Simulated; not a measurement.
# InGa5As6: properties of a relaxed candidate, part 2 of 4

This session takes a relaxed cell of InGa5As6 and sets out to see whether it has a gap, which orbitals make up the states near it and how charge is shared, tighten the relaxation and compute its phonons.

DFT PBE, scalar-relativistic, plane waves, PAW. Earlier steps stand in the parts before.

### 3 Relaxing to 0.001 eV/Å, on the response runs' mesh and smearing

The input, input.yaml:

```yaml
crystal:
  lattice:
    - [4.1097933, 0.0, 0.0]
    - [0.0, 4.1097933, 0.0]
    - [0.0, 0.0, 17.5117382]
  atoms:
    - { symbol: In, position: [0.5, 0.5, 0.5] }
    - { symbol: Ga, position: [0.0, 0.0, 0.0] }
    - { symbol: Ga, position: [0.5, 0.5, 0.162448] }
    - { symbol: Ga, position: [0.0, 0.0, 0.324987] }
    - { symbol: Ga, position: [0.0, 0.0, 0.675013] }
    - { symbol: Ga, position: [0.5, 0.5, 0.837552] }
    - { symbol: As, position: [0.5, 0.0, 0.243662] }
    - { symbol: As, position: [0.0, 0.5, 0.40556] }
    - { symbol: As, position: [0.5, 0.0, 0.59444] }
    - { symbol: As, position: [0.0, 0.5, 0.756338] }
    - { symbol: As, position: [0.5, 0.0, 0.918787] }
    - { symbol: As, position: [0.0, 0.5, 0.081213] }
basis:
  ecutwfc: 420
kpoints:
  mp_grid: { grid: [10, 10, 2] }
hamiltonian:
  xc: pbe
scf:
  occupations: { method: fermi_dirac, width: 0.15 }
output:
  forces: true
  stress: true
  eigenvalues: true
relax:
  adjacent_minimum: "off"
  f_tol: 0.001
  max_steps: 60
  cell: { stress_tol: 0.01 }
```

Launch:

```console
$ dft run input.yaml --threads 4 --pin off --max-ram 8192MiB --backend cpu --events-out ev --progress --plain --runs-dir out
```

The program printed:

```text
Warning: RAYON_NUM_THREADS=4 ignored (pool sized by the plan → 4); use --threads N
band count auto-derived: 103 (N_el = 168.0; filled up to band 84; 101 by the electrons, moments and atoms)
Engine: dft, aarch64-unknown-linux-gnu
Pseudopotentials: kind: paw
Pseudopotential: In, paw, valence charge 13, recommended cutoff 420 eV (normal), In.paw
Pseudopotential: Ga, paw, valence charge 13, recommended cutoff 420 eV (normal), Ga.paw
Pseudopotential: As, paw, valence charge 15, recommended cutoff 420 eV (normal), As.paw
Functional definition: PBE
  parameter kappa = 0.804
  parameter beta = 0.06672455060314922
  exchange = pbe_x(kappa = kappa, mu = beta*pi^2/3)
  correlation = pbe_c(beta = beta)
Crystal: 12 atoms, lattice volume = 295.780 Å³
Basis set: ecut = 420 eV, 5779 PW (Γ), exchange–correlation on 60×60×240 points (8 copies of the dense FFT grid, shifted against one another)
Bands: 103, of which v1, the nominal top of the filled ones, is band 84 counted from 1 (83 counted from 0)
Symmetry: 8 space group operations
Space group: P-4m2 (ITA 115), of the structure as read, at distance tolerance 6.7e-5 Å
k-points: 42 of 200
Non-local potential: In, projectors of the file, l = 0: 2, l = 1: 2, l = 2: 2, l = 3: 2
Non-local potential: Ga, projectors of the file, l = 0: 2, l = 1: 2, l = 2: 3, l = 3: 1
Non-local potential: As, projectors of the file, l = 0: 2, l = 1: 2, l = 2: 3, l = 3: 1
PAW form: soft (Blöchl's): semilocal exchange-correlation on the pseudo side does not see the compensation charge
PAW one-centre angular grid: In, 590 points (default); XC on 64 Gauss nodes
PAW one-centre angular grid: Ga, 590 points (default); XC on 64 Gauss nodes
PAW one-centre angular grid: As, 590 points (default); XC on 64 Gauss nodes
Initial density: superposition of atomic densities (neutral atoms: chi_scale 0, normalization atom), corrected by the library's trained network
Initial wavefunctions: pseudopotential atomic-orbital guess
Functional: x = pbe(κ = 0.804, μ = 0.2195149727645171), c = pbe(β = 0.06672455060314922)
SCF iter   1: F=—  HF=-53653.657761 eV  |F-HF|=—  |Δ(HF+E_count)|=         —  Δρ=1.97e-3  dr2=2.46e-2  ethr=1.77e-3  ⟨swp⟩=5.6  Hψ=15244  notcnv=0  defer=8
preconditioner: auto → Resta (q_TF=auto, 2.483 Å⁻¹)  ε∞=3.4  [insulator: Δε(μ)=0.705 eV  Ē_g=14.454 eV  σ=0.150 eV  W_gap=0.83  n_scr=84 (ndim 8)  ℏωp=22.4 eV  f_vac=0.104  D(μ)=0.16/eV (n_scr^D=0)  ε∞_Penn≈3.4]
SCF iter   2: F=—  HF=-53653.647840 eV  |F-HF|=—  |Δ(HF+E_count)|=   9.92e-3  Δρ=1.15e-3  dr2=5.95e-3  ethr=1.46e-5  ⟨swp⟩=2.0  Hψ=6433  notcnv=0  defer=9
SCF iter   3: F=—  HF=-53653.646975 eV  |F-HF|=—  |Δ(HF+E_count)|=   8.65e-4  Δρ=4.95e-4  dr2=1.61e-3  ethr=3.54e-6  ⟨swp⟩=2.0  Hψ=6502  notcnv=0  defer=9
SCF iter   4: F=—  HF=-53653.647052 eV  |F-HF|=—  |Δ(HF+E_count)|=   7.63e-5  Δρ=2.05e-4  dr2=2.02e-4  ethr=9.57e-7  ⟨swp⟩=2.1  Hψ=5245  notcnv=0  defer=9
SCF iter   5: F=—  HF=-53653.647170 eV  |F-HF|=—  |Δ(HF+E_count)|=   1.19e-4  Δρ=8.51e-5  dr2=9.64e-5  ethr=1.20e-7  ⟨swp⟩=2.0  Hψ=6523  notcnv=0  defer=9
SCF iter   6: F=—  HF=-53653.647263 eV  |F-HF|=—  |Δ(HF+E_count)|=   9.24e-5  Δρ=4.49e-5  dr2=1.83e-5  ethr=5.74e-8  ⟨swp⟩=2.0  Hψ=6477  notcnv=0  defer=9
SCF iter   7: F=—  HF=-53653.647271 eV  |F-HF|=—  |Δ(HF+E_count)|=   8.41e-6  Δρ=1.58e-5  dr2=8.89e-7  ethr=1.09e-8  ⟨swp⟩=2.0  Hψ=6547  notcnv=0  defer=9
SCF iter   8: F=-53653.647273 eV  HF=-53653.647273 eV  |F-HF|=1.11e-7  |Δ(HF+E_count)|=   2.12e-6  Δρ=4.70e-6  dr2=8.55e-8  ethr=5.95e-11  ⟨swp⟩=7.7  Hψ=21464  notcnv=0
SCF 1 converged in 8 iterations: F = -53653.647273 eV  dr2 = 8.55e-8
relax step   1: F+E_penalty+E_count = -53653.64727320 eV  Δ(F+E_penalty+E_count) = +0.000e0 eV  max|allowed force component| = 8.408e-3 eV/Å  Δτ_max = 0.0000 Å  P = +0.015 GPa  Ω = 295.780 Å³  (8 SCF iters, dr2 threshold 1.00e-7 eV, accepted)
Crystal: 12 atoms, lattice volume = 295.819 Å³
Initial density: handed on by an earlier stage of this run
Initial wavefunctions: those handed on with the density
iter 1 solved again at ethr=3.20e-8 eV; its pass at ethr=3.10e-3 eV (dr2=5.37e-5 eV) is discarded
SCF iter   1: F=—  HF=-53653.647211 eV  |F-HF|=—  |Δ(HF+E_count)|=         —  Δρ=2.33e-4  dr2=5.47e-5  ethr=3.20e-8  ⟨swp⟩=2.3  Hψ=14854  notcnv=0
preconditioner: auto → Resta (q_TF=auto, 2.483 Å⁻¹)  ε∞=3.4  [insulator: Δε(μ)=0.721 eV  Ē_g=14.441 eV  σ=0.150 eV  W_gap=0.83  n_scr=84 (ndim 8)  ℏωp=22.4 eV  f_vac=0.094  D(μ)=0.15/eV (n_scr^D=0)  ε∞_Penn≈3.4]
SCF iter   2: F=—  HF=-53653.647195 eV  |F-HF|=—  |Δ(HF+E_count)|=   1.58e-5  Δρ=1.19e-4  dr2=1.60e-5  ethr=3.20e-8  ⟨swp⟩=2.0  Hψ=4723  notcnv=0
SCF iter   3: F=—  HF=-53653.647201 eV  |F-HF|=—  |Δ(HF+E_count)|=   5.61e-6  Δρ=1.47e-5  dr2=2.03e-6  ethr=9.51e-9  ⟨swp⟩=2.0  Hψ=6536  notcnv=0
SCF iter   4: F=—  HF=-53653.647279 eV  |F-HF|=—  |Δ(HF+E_count)|=   7.81e-5  Δρ=5.45e-6  dr2=9.10e-7  ethr=1.21e-9  ⟨swp⟩=2.1  Hψ=7862  notcnv=0
SCF iter   5: F=—  HF=-53653.647279 eV  |F-HF|=—  |Δ(HF+E_count)|=   3.80e-8  Δρ=2.59e-6  dr2=9.11e-8  ethr=5.41e-10  ⟨swp⟩=1.0  Hψ=4327  notcnv=0
SCF iter   6: F=—  HF=-53653.647279 eV  |F-HF|=—  |Δ(HF+E_count)|=   1.65e-8  Δρ=9.96e-7  dr2=8.79e-9  ethr=5.42e-11  ⟨swp⟩=2.0  Hψ=7481  notcnv=0
SCF iter   7: F=-53653.647279 eV  HF=-53653.647279 eV  |F-HF|=4.95e-10  |Δ(HF+E_count)|=   5.03e-9  Δρ=4.50e-7  dr2=7.22e-10  ethr=2.63e-12  ⟨swp⟩=4.0  Hψ=14517  notcnv=0
SCF 2 converged in 7 iterations: F = -53653.647279 eV  dr2 = 7.22e-10
relax step   2: F+E_penalty+E_count = -53653.64727869 eV  Δ(F+E_penalty+E_count) = -5.496e-6 eV  max|allowed force component| = 8.586e-3 eV/Å  Δτ_max = 0.0035 Å  P = +0.010 GPa  Ω = 295.819 Å³  energy of the carried Pulay correction = -7.849e-6 eV  (7 SCF iters, dr2 threshold 4.42e-9 eV, accepted)
Crystal: 12 atoms, lattice volume = 295.849 Å³
iter 1 solved again at ethr=5.90e-9 eV; its pass at ethr=3.10e-3 eV (dr2=9.92e-6 eV) is discarded
SCF iter   1: F=—  HF=-53653.647298 eV  |F-HF|=—  |Δ(HF+E_count)|=         —  Δρ=9.87e-5  dr2=1.02e-5  ethr=5.90e-9  ⟨swp⟩=2.4  Hψ=14817  notcnv=0
preconditioner: auto → Resta (q_TF=auto, 2.483 Å⁻¹)  ε∞=3.4  [insulator: Δε(μ)=0.721 eV  Ē_g=14.440 eV  σ=0.150 eV  W_gap=0.83  n_scr=84 (ndim 8)  ℏωp=22.4 eV  f_vac=0.095  D(μ)=0.15/eV (n_scr^D=0)  ε∞_Penn≈3.4]
SCF iter   2: F=—  HF=-53653.647291 eV  |F-HF|=—  |Δ(HF+E_count)|=   6.88e-6  Δρ=5.04e-5  dr2=2.93e-6  ethr=5.90e-9  ⟨swp⟩=2.0  Hψ=4550  notcnv=0
SCF iter   3: F=—  HF=-53653.647291 eV  |F-HF|=—  |Δ(HF+E_count)|=   1.03e-7  Δρ=7.58e-6  dr2=7.80e-7  ethr=1.74e-9  ⟨swp⟩=2.0  Hψ=6540  notcnv=0
SCF iter   4: F=—  HF=-53653.647291 eV  |F-HF|=—  |Δ(HF+E_count)|=   6.14e-8  Δρ=2.90e-6  dr2=9.20e-8  ethr=4.64e-10  ⟨swp⟩=1.6  Hψ=4429  notcnv=0
SCF iter   5: F=-53653.647291 eV  HF=-53653.647291 eV  |F-HF|=3.27e-9  |Δ(HF+E_count)|=  8.37e-10  Δρ=1.03e-6  dr2=3.87e-9  ethr=2.74e-12  ⟨swp⟩=3.0  Hψ=15893  notcnv=0
SCF 3 converged in 5 iterations: F = -53653.647291 eV  dr2 = 3.87e-9
relax step   3: F+E_penalty+E_count = -53653.64729131 eV  Δ(F+E_penalty+E_count) = -1.262e-5 eV  max|allowed force component| = 2.625e-4 eV/Å  Δτ_max = 0.0014 Å  P = +0.003 GPa  Ω = 295.849 Å³  energy of the carried Pulay correction = -1.380e-5 eV  (5 SCF iters, dr2 threshold 4.61e-9 eV, accepted)
Initial wavefunctions: pseudopotential atomic-orbital guess (no wavefunctions were taken with the density)
iter 1 solved again at ethr=3.57e-7 eV; its pass at ethr=3.10e-3 eV (dr2=6.00e-4 eV) is discarded
SCF iter   1: F=—  HF=-53653.646251 eV  |F-HF|=—  |Δ(HF+E_count)|=         —  Δρ=1.09e-4  dr2=7.39e-7  ethr=3.57e-7  ⟨swp⟩=2.2  Hψ=24103  notcnv=0
eigensolver tolerance schedule: the retry pair's looser diagonalisation over-reported the residual by 811.43 of it (diagonalisation noise at 0.10 of the residual, at the tolerance the schedule requests for it); recorded, not acted on — ethr = c·dr2/N_el stays at c = 1.0e-1
SCF iter   2: F=—  HF=-53653.647057 eV  |F-HF|=—  |Δ(HF+E_count)|=   8.06e-4  Δρ=5.52e-5  dr2=1.88e-7  ethr=4.40e-10  ⟨swp⟩=2.0  Hψ=6663  notcnv=0
SCF iter   3: F=—  HF=-53653.647303 eV  |F-HF|=—  |Δ(HF+E_count)|=   2.46e-4  Δρ=2.42e-6  dr2=7.30e-9  ethr=1.12e-10  ⟨swp⟩=2.0  Hψ=6845  notcnv=0
SCF iter   4: F=—  HF=-53653.647304 eV  |F-HF|=—  |Δ(HF+E_count)|=   2.34e-7  Δρ=4.60e-7  dr2=3.76e-10  ethr=4.35e-12  ⟨swp⟩=2.0  Hψ=7856  notcnv=0
SCF iter   5: F=—  HF=-53653.647304 eV  |F-HF|=—  |Δ(HF+E_count)|=   1.08e-8  Δρ=1.55e-7  dr2=1.35e-10  ethr=1.00e-12  ⟨swp⟩=2.9  Hψ=7872  notcnv=0
SCF iter   6: F=—  HF=-53653.647304 eV  |F-HF|=—  |Δ(HF+E_count)|=  1.31e-10  Δρ=8.71e-8  dr2=3.66e-11  ethr=1.00e-12  ⟨swp⟩=1.2  Hψ=4336  notcnv=0
SCF iter   7: F=—  HF=-53653.647304 eV  |F-HF|=—  |Δ(HF+E_count)|=  4.37e-11  Δρ=4.01e-8  dr2=7.12e-12  ethr=1.00e-12  ⟨swp⟩=1.0  Hψ=4326  notcnv=0
SCF iter   8: F=-53653.647304 eV  HF=-53653.647304 eV  |F-HF|=0.00e0  |Δ(HF+E_count)|=  1.46e-11  Δρ=2.01e-8  dr2=1.64e-12  ethr=1.00e-12  ⟨swp⟩=5.0  Hψ=15289  notcnv=0
SCF 4 converged in 8 iterations: F = -53653.647304 eV  dr2 = 1.64e-12
relax step   4: F+E_penalty+E_count = -53653.64730372 eV  Δ(F+E_penalty+E_count) = -1.241e-5 eV  max|allowed force component| = 2.700e-4 eV/Å  Δτ_max = 0.0000 Å  P = +0.003 GPa  Ω = 295.849 Å³  stress off target by 3.65e-3 GPa  SCF on the basis re-selected at this cell (its energy is not comparable with the rows above)  (8 SCF iters)
basis re-selected at this cell: Δ(F+E_penalty+E_count) = -1.241e-5 eV, ΔP = -0.000 GPa vs the last step (what re-selecting the basis moved, of the pressure what is left beyond the Pulay correction that the steps carried, after the strain that the cell walked since its last selection, with what the two solves' SCF thresholds leave and, on support functions, any second-order correction that the steps lacked; it is no measure of the basis error at this ecutwfc). This SCF's stress stands 3.65e-3 GPa from its target on what of the cell is left free (relax.cell.stress_tol is 1.00e-2 GPa) and its largest allowed force component is 2.70e-4 eV/Å (relax.f_tol is 1.00e-3 eV/Å): within both
SCF converged after 8 iterations
Free energy (F): -53653.647304 eV
Harris-Foulkes:  -53653.647304 eV  (|F-HF|=0.00e0)
Internal energy: -53653.629371 eV  (E = F + TS)
E sigma→0 (E₀):  -53653.638337 eV
Entropy (-TS):   -0.017933 eV (-1.494 meV/atom)
Fermi energy:    7.850833 eV
--- Per-component energies (eV) ---
  E_band       = -1969.973894
  E_kinetic    = 1436.063004
  E_local      = -23520.814673  (includes V_loc(G=0)·N_el)
  E_nonlocal   = -1532.262357
  E_hartree    = 11739.657836
  E_xc         = -1032.894188
  E_vxc        = -860.643606  (∫ρ·V_xc dr)
  E_paw        = -25112.759500  (= ΣΔE_a)
  E_vpaw       = -971.631389  (= ΣTr[D̂ρ^β])
  E_aug_tail   = -0.000528  (compensation charges beyond the density's cutoff)
  E_ewald      = -15630.618965
  E_smearing   = -0.017933  (= −TS)
  E_closure    = 0.000000  (closes the sum)
  Σ components = -53653.647304   (vs F -53653.647304, Δ=0.00e0)
--- Forces (eV/Å), atoms counted from 1 ---
  atom   1  In     0.00000000     0.00000000     0.00000000
  atom   2  Ga     0.00000000     0.00000000     0.00000000
  atom   3  Ga     0.00000000     0.00000000     0.00005821
  atom   4  Ga     0.00000000     0.00000000     0.00017998
  atom   5  Ga     0.00000000    -0.00000000    -0.00017998
  atom   6  Ga     0.00000000    -0.00000000    -0.00005821
  atom   7  As    -0.00000000    -0.00000000    -0.00013593
  atom   8  As    -0.00000000     0.00000000    -0.00027003
  atom   9  As    -0.00000000    -0.00000000     0.00027003
  atom  10  As    -0.00000000     0.00000000     0.00013593
  atom  11  As    -0.00000000     0.00000000    -0.00002256
  atom  12  As    -0.00000000    -0.00000000     0.00002256
  max |Σ_I F_I| component: 3.18e-16 eV/Å
--- Stress (GPa, compression-positive) ---
        0.003394       0.000000       0.000000
        0.000000       0.003394      -0.000000
        0.000000      -0.000000       0.003647
  P = ⅓ Tr σ = 0.0035 GPa (0.035 kbar)
--- Band table (eV; the first three rows and the last of 42) ---
  k-point 0: bands = ["-27.6433", "-27.6433", "-27.6429", "-27.6426", "-27.6411", "-27.6411", "-27.6406", "-27.6406", "-27.6402", "-27.6402", "-27.6397", "-27.6397", "-27.6349", "-27.6349", "-27.6344", "-27.6341", "-27.6334", "-27.6334", "-27.6332", "-27.6330", "-27.5533", "-27.5533", "-27.5489", "-27.5489", "-27.5439", "-27.5439", "-27.5366", "-27.5364", "-27.5337", "-27.5336", "-7.3358", "-7.3265", "-7.3072", "-7.2773", "-7.2531", "-7.2531", "-7.2527", "-7.2483", "-7.2483", "-7.2369", "-7.2369", "-7.2226", "-7.2226", "-7.2124", "-7.2118", "-7.2113", "-7.2113", "-7.1994", "-7.1914", "-7.1914", "-7.1912", "-7.1851", "-7.1769", "-7.1727", "-7.1692", "-6.9607", "-6.8141", "-6.8141", "-6.7528", "-6.7467", "-4.8045", "-4.4627", "-4.3010", "-3.4169", "-3.3229", "-2.5827", "1.0300", "2.2746", "2.3191", "4.6877", "4.7124", "4.9561", "4.9561", "5.3156", "5.3156", "5.5458", "5.5458", "6.4612", "6.4612", "6.6789", "6.6789", "7.4038", "7.4225", "7.4863", "7.4863", "8.9332", "8.9720", "9.1520", "9.2402", "9.6583", "9.8489", "10.1016", "10.2368", "10.3890", "10.4314", "11.2147", "11.2147", "11.2519", "12.5420", "12.5420", "12.6671", "12.6671", "14.4520"]
  k-point 1: bands = ["-27.6433", "-27.6433", "-27.6429", "-27.6426", "-27.6411", "-27.6411", "-27.6406", "-27.6406", "-27.6402", "-27.6402", "-27.6397", "-27.6397", "-27.6349", "-27.6349", "-27.6344", "-27.6341", "-27.6334", "-27.6334", "-27.6332", "-27.6330", "-27.5533", "-27.5533", "-27.5489", "-27.5489", "-27.5439", "-27.5439", "-27.5366", "-27.5364", "-27.5337", "-27.5336", "-7.3349", "-7.3281", "-7.3057", "-7.2783", "-7.2529", "-7.2529", "-7.2523", "-7.2485", "-7.2485", "-7.2367", "-7.2367", "-7.2227", "-7.2227", "-7.2121", "-7.2120", "-7.2112", "-7.2112", "-7.1994", "-7.1914", "-7.1914", "-7.1912", "-7.1851", "-7.1769", "-7.1727", "-7.1692", "-6.9607", "-6.8141", "-6.8141", "-6.7529", "-6.7467", "-4.7618", "-4.6189", "-3.9966", "-3.8554", "-2.8503", "-2.8167", "1.3655", "1.4395", "3.4225", "3.4516", "4.9941", "4.9941", "5.1750", "5.1750", "5.8226", "5.8226", "6.0248", "6.0483", "6.0621", "6.0621", "7.0937", "7.0937", "7.2845", "7.2845", "8.6916", "8.7599", "8.9375", "8.9516", "9.3338", "9.3508", "9.6280", "9.8259", "10.4368", "10.5435", "10.8693", "11.0055", "11.5823", "11.5823", "11.6749", "11.6749", "13.7538", "13.7538", "13.8898"]
  k-point 2: bands = ["-27.6433", "-27.6432", "-27.6428", "-27.6425", "-27.6411", "-27.6410", "-27.6406", "-27.6406", "-27.6402", "-27.6402", "-27.6397", "-27.6397", "-27.6350", "-27.6349", "-27.6344", "-27.6341", "-27.6334", "-27.6333", "-27.6332", "-27.6330", "-27.5534", "-27.5533", "-27.5489", "-27.5488", "-27.5439", "-27.5439", "-27.5366", "-27.5364", "-27.5338", "-27.5336", "-7.3340", "-7.3253", "-7.3066", "-7.2783", "-7.2595", "-7.2548", "-7.2525", "-7.2478", "-7.2459", "-7.2376", "-7.2368", "-7.2241", "-7.2233", "-7.2139", "-7.2122", "-7.2107", "-7.2105", "-7.1980", "-7.1920", "-7.1917", "-7.1904", "-7.1848", "-7.1772", "-7.1730", "-7.1699", "-6.9558", "-6.8223", "-6.8138", "-6.7512", "-6.7486", "-4.7338", "-4.3977", "-4.2363", "-3.3737", "-3.2840", "-2.5760", "1.0565", "2.1818", "2.2361", "4.3073", "4.3377", "4.6651", "5.0192", "5.1076", "5.3213", "5.3698", "5.5984", "6.1974", "6.4783", "6.5041", "6.6783", "6.6962", "7.2060", "7.4529", "8.4620", "9.0843", "9.3079", "9.4357", "9.5769", "9.6968", "9.8781", "10.2664", "10.4341", "10.6854", "10.8052", "11.2078", "11.2848", "11.5762", "12.4790", "12.5330", "12.6040", "12.7044", "14.0812"]
  k-point 41: bands = ["-27.6417", "-27.6417", "-27.6415", "-27.6414", "-27.6413", "-27.6413", "-27.6413", "-27.6410", "-27.6407", "-27.6401", "-27.6398", "-27.6397", "-27.6353", "-27.6353", "-27.6348", "-27.6348", "-27.6327", "-27.6327", "-27.6325", "-27.6325", "-27.5538", "-27.5535", "-27.5480", "-27.5480", "-27.5443", "-27.5439", "-27.5355", "-27.5355", "-27.5341", "-27.5341", "-7.3387", "-7.3387", "-7.3307", "-7.3307", "-7.3069", "-7.3069", "-7.2251", "-7.2250", "-7.2216", "-7.2216", "-7.2115", "-7.2113", "-7.2109", "-7.2109", "-7.2074", "-7.2055", "-7.2026", "-7.2016", "-7.2001", "-7.1920", "-7.1912", "-7.1848", "-7.1789", "-7.1747", "-7.1741", "-6.9070", "-6.9070", "-6.7910", "-6.7751", "-6.7216", "-2.6387", "-2.6387", "-2.6152", "-2.6152", "-2.4147", "-2.4147", "0.8947", "0.9069", "0.9276", "0.9919", "1.0203", "2.0038", "4.2374", "4.2563", "4.4231", "4.4231", "4.6979", "4.7889", "4.8163", "4.8163", "4.8345", "4.8752", "4.8752", "4.8969", "9.4516", "9.4516", "9.5307", "9.5307", "9.5468", "9.6322", "9.6851", "9.7792", "11.7277", "11.7558", "12.0676", "12.0676", "12.5634", "12.5634", "13.4117", "13.4770", "15.9352", "15.9352", "16.0698"]
--- Relaxed structure (3 steps of the walk, 3 accepted, 1 SCFs on fresh bases) ---
  F+E_penalty+E_count = -53653.64730372 eV   max|allowed force component| = 2.700e-4 eV/Å   (the final SCF, on the basis selected at the relaxed cell)
  cell:  # Å, volume = 295.8488 Å³
    - [4.110067972769771, 0.0, -4.696178624663548e-34]
    - [0.0, 4.110067972769771, 0.0]
    - [-2.001031307719153e-33, 0.0, 17.513455928004845]
  atoms:
    - { symbol: In, position: [0.5, 0.5, 0.49999999999999994] }
    - { symbol: Ga, position: [1.029986963967534e-34, 0.0, 5.159406793807521e-22] }
    - { symbol: Ga, position: [0.5, 0.5, 0.16248021032810925] }
    - { symbol: Ga, position: [4.3689020509523376e-35, 0.0, 0.3251062002681626] }
    - { symbol: Ga, position: [-8.518138635655672e-35, 0.0, 0.6748937997318374] }
    - { symbol: Ga, position: [0.5, 0.5, 0.8375197896718908] }
    - { symbol: As, position: [0.5, 0.0, 0.24373034058729753] }
    - { symbol: As, position: [-4.637382065256653e-36, 0.5, 0.4056588861009366] }
    - { symbol: As, position: [0.5, 0.0, 0.5943411138990634] }
    - { symbol: As, position: [-8.225251347323677e-35, 0.5, 0.7562696594127024] }
    - { symbol: As, position: [0.5, 0.0, 0.9187715580662243] }
    - { symbol: As, position: [9.933760529260338e-35, 0.5, 0.08122844193377574] }
```

Wall time 2.5 min (4 threads of Arm Neoverse V2, shared host); peak memory 1.5 GiB.

Step by step:

```csv
step,energy from step 1 (eV/cell),largest force component (eV/Å),pressure (GPa),volume (Å³)
1,0.0000,0.0084,0.02,295.78
2,0.0000,0.0086,0.01,295.82
3,0.0000,0.0003,0.00,295.85
4,0.0000,0.0003,0.00,295.85
```

Step 1 is the start. Step 4 repeats the geometry before it on a plane-wave basis chosen anew for that cell, so its energy need not be comparable with the rows above.

|  | before | after | change |
| --- | --- | --- | --- |
| a (Å) | 4.110 | 4.110 | 0.0 % |
| b (Å) | 4.110 | 4.110 | 0.0 % |
| c (Å) | 17.512 | 17.513 | 0.0 % |
| volume (Å³/atom) | 24.65 | 24.65 | 0.0 % |
| shortest distance (Å) | 2.493 | 2.493 | 0.0 % |
| space group (0.01 Å) | P-4m2 | P-4m2 | same |

The run keeps the 8 symmetry operations of the start, so it could not have lowered the symmetry.

[end of part 2 of 4]
